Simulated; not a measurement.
# Li started in the widest void in zincblende HgS, 65 atoms, charge +1

Wanted: path and barrier of the jump (PBEsol and HSE06).

Method: density functional theory, PAW datasets, plane waves.

## 1. The system as built

65 atoms (32 Hg, 32 S, 1 Li); a = 11.754 Å, b = 11.754 Å, c = 11.754 Å, α = 90.00°, β = 90.00°, γ = 90.00°. All atoms were shaken off their sites by about 0.02 Å along each axis. Defect site 1: (0.375, 0.375, 0.375).

Steps to follow: (2) PBEsol relaxation at the single k point (¼, ¼, ¼), on 1 × NVIDIA GB200 with 8 threads of Arm Neoverse-V2; (3) HSE06 single point at the single k point (¼, ¼, ¼), on 1 × NVIDIA GB200 with 8 threads of Arm Neoverse-V2; (4) PBEsol band at the single k point (¼, ¼, ¼), on 1 × NVIDIA GB200 with 8 threads of Arm Neoverse-V2; (5) HSE06 single point at the single k point (¼, ¼, ¼), on 1 × NVIDIA GB200 with 8 threads of Arm Neoverse-V2.

## 2. Relaxation of the positions (PBEsol)

Contents of in.yaml:

```yaml
crystal:
  lattice:
    - [11.754090, 0.000000, 0.000000]
    - [0.000000, 11.754090, 0.000000]
    - [0.000000, 0.000000, 11.754090]
  atoms:
    - { symbol: Hg, position: [0.001699, 0.000953, 0.002449] }
    - { symbol: Hg, position: [0.000468, 0.998892, 0.499511] }
    - { symbol: Hg, position: [0.002704, 0.503229, 0.999811] }
    - { symbol: Hg, position: [0.998653, 0.498286, 0.500612] }
    - { symbol: Hg, position: [0.501130, 0.998470, 0.997694] }
    - { symbol: Hg, position: [0.501967, 0.002726, 0.499148] }
    - { symbol: Hg, position: [0.500008, 0.498078, 0.997053] }
    - { symbol: Hg, position: [0.501528, 0.501146, 0.501925] }
    - { symbol: Hg, position: [0.251249, 0.247929, 0.001954] }
    - { symbol: Hg, position: [0.249411, 0.253508, 0.499027] }
    - { symbol: Hg, position: [0.249099, 0.749640, 0.001455] }
    - { symbol: Hg, position: [0.248214, 0.751779, 0.502340] }
    - { symbol: Hg, position: [0.749016, 0.248915, 0.001181] }
    - { symbol: Hg, position: [0.750648, 0.251071, 0.499644] }
    - { symbol: Hg, position: [0.755307, 0.746447, 0.003061] }
    - { symbol: Hg, position: [0.748894, 0.753056, 0.502873] }
    - { symbol: Hg, position: [0.249949, 0.998941, 0.250510] }
    - { symbol: Hg, position: [0.250119, 0.002446, 0.750576] }
    - { symbol: Hg, position: [0.251398, 0.500815, 0.252480] }
    - { symbol: Hg, position: [0.249088, 0.499453, 0.747191] }
    - { symbol: Hg, position: [0.750242, 0.998696, 0.248103] }
    - { symbol: Hg, position: [0.751885, 0.000262, 0.749168] }
    - { symbol: Hg, position: [0.746376, 0.501434, 0.247961] }
    - { symbol: Hg, position: [0.750116, 0.500766, 0.745516] }
    - { symbol: Hg, position: [0.000313, 0.249489, 0.250595] }
    - { symbol: Hg, position: [0.001399, 0.249793, 0.747616] }
    - { symbol: Hg, position: [0.002551, 0.751133, 0.250544] }
    - { symbol: Hg, position: [0.000890, 0.750181, 0.749319] }
    - { symbol: Hg, position: [0.499702, 0.248861, 0.251956] }
    - { symbol: Hg, position: [0.501471, 0.248359, 0.753539] }
    - { symbol: Hg, position: [0.501316, 0.750551, 0.252081] }
    - { symbol: Hg, position: [0.498204, 0.750722, 0.751032] }
    - { symbol: S, position: [0.126499, 0.125801, 0.123342] }
    - { symbol: S, position: [0.123490, 0.124195, 0.626081] }
    - { symbol: S, position: [0.126086, 0.623010, 0.123867] }
    - { symbol: S, position: [0.127879, 0.625307, 0.627411] }
    - { symbol: S, position: [0.622307, 0.124982, 0.127011] }
    - { symbol: S, position: [0.624493, 0.124182, 0.626448] }
    - { symbol: S, position: [0.623168, 0.624095, 0.126416] }
    - { symbol: S, position: [0.624796, 0.625277, 0.625483] }
    - { symbol: S, position: [0.375194, 0.374542, 0.126427] }
    - { symbol: S, position: [0.372982, 0.371922, 0.626694] }
    - { symbol: S, position: [0.375091, 0.875571, 0.122722] }
    - { symbol: S, position: [0.375063, 0.875591, 0.626888] }
    - { symbol: S, position: [0.873738, 0.376025, 0.125896] }
    - { symbol: S, position: [0.874065, 0.374610, 0.624811] }
    - { symbol: S, position: [0.870432, 0.872371, 0.128067] }
    - { symbol: S, position: [0.874575, 0.874665, 0.624629] }
    - { symbol: S, position: [0.373080, 0.124402, 0.378139] }
    - { symbol: S, position: [0.376308, 0.125921, 0.876901] }
    - { symbol: S, position: [0.372616, 0.624468, 0.370028] }
    - { symbol: S, position: [0.376238, 0.625834, 0.878663] }
    - { symbol: S, position: [0.872139, 0.123377, 0.377127] }
    - { symbol: S, position: [0.876733, 0.124539, 0.875142] }
    - { symbol: S, position: [0.874410, 0.622934, 0.371844] }
    - { symbol: S, position: [0.876209, 0.624579, 0.876173] }
    - { symbol: S, position: [0.125263, 0.376235, 0.374984] }
    - { symbol: S, position: [0.123992, 0.374519, 0.873411] }
    - { symbol: S, position: [0.125666, 0.874534, 0.372797] }
    - { symbol: S, position: [0.121740, 0.877098, 0.879777] }
    - { symbol: S, position: [0.622539, 0.372675, 0.377346] }
    - { symbol: S, position: [0.625787, 0.374346, 0.873851] }
    - { symbol: S, position: [0.626124, 0.872596, 0.376605] }
    - { symbol: S, position: [0.624857, 0.874752, 0.876967] }
    - { symbol: Li, position: [0.376729, 0.377816, 0.371759] }
  symmetry: { detect: false }
kpoints:
  mp_grid: { grid: [1, 1, 1], shift: [0.25, 0.25, 0.25] }
hamiltonian:
  xc: pbesol
total_charge: 1
scf:
  occupations: { method: fermi_dirac, width: 0.01 }
relax:
  f_tol: 0.03
  max_steps: 80
  escape_saddle: false
  adjacent_minimum: "off"
output:
  forces: true
  eigenvalues: true
  populations: true
  charged_corrections: { epsilon: 18 }
```

Started as:

```console
dft run in.yaml --threads 8 --pin off --max-ram 118750MiB --runs-dir r --events-out ev --progress --plain --backend cuda --devices 0, --max-vram 170GiB
```

Further steps of the session: Single point with HSE06; Elastic band between the two sites; HSE06 single point.

Before running it: what results should come out? Wanted: for each run, top filled to lowest empty.

The runs gave:

```
                   level         time  top filled to lowest empty (eV)
      PBEsol, relaxation  5.4 s (GPU)                             0.89
                   HSE06   33 s (GPU)                             1.73
HSE06, at the band's top   33 s (GPU)                             1.75
```

| quantity | value |
| --- | --- |
| relaxation | 7 recorded steps, 0.74 eV gained |
| largest shift | 0.33 Å (Hg10) |
| barrier forwards, backwards | 0.03, 0.26 eV |
| jump | Li by 2.43 Å |
| band iterations | 5 |
| top less start by HSE06 | -0.01 eV |

Relaxation gains 0.74 eV, with shifts up to 0.33 Å (Hg10). The PBEsol barrier is 0.03 eV forwards and 0.26 eV back, about 1 times kT at 300 K, without charge corrections. The cell's size and k points aren't converged for it. The program's check left the order of the top open. On the same two geometries HSE06 gives -0.01 eV. At the same k points, PBEsol gives a spacing 0.84 eV smaller than the 1.73 eV of HSE06. In a defect cell this spacing can involve defect levels, so it need not be the gap. No spin–orbit coupling is included; with elements this heavy it would shift the edges.
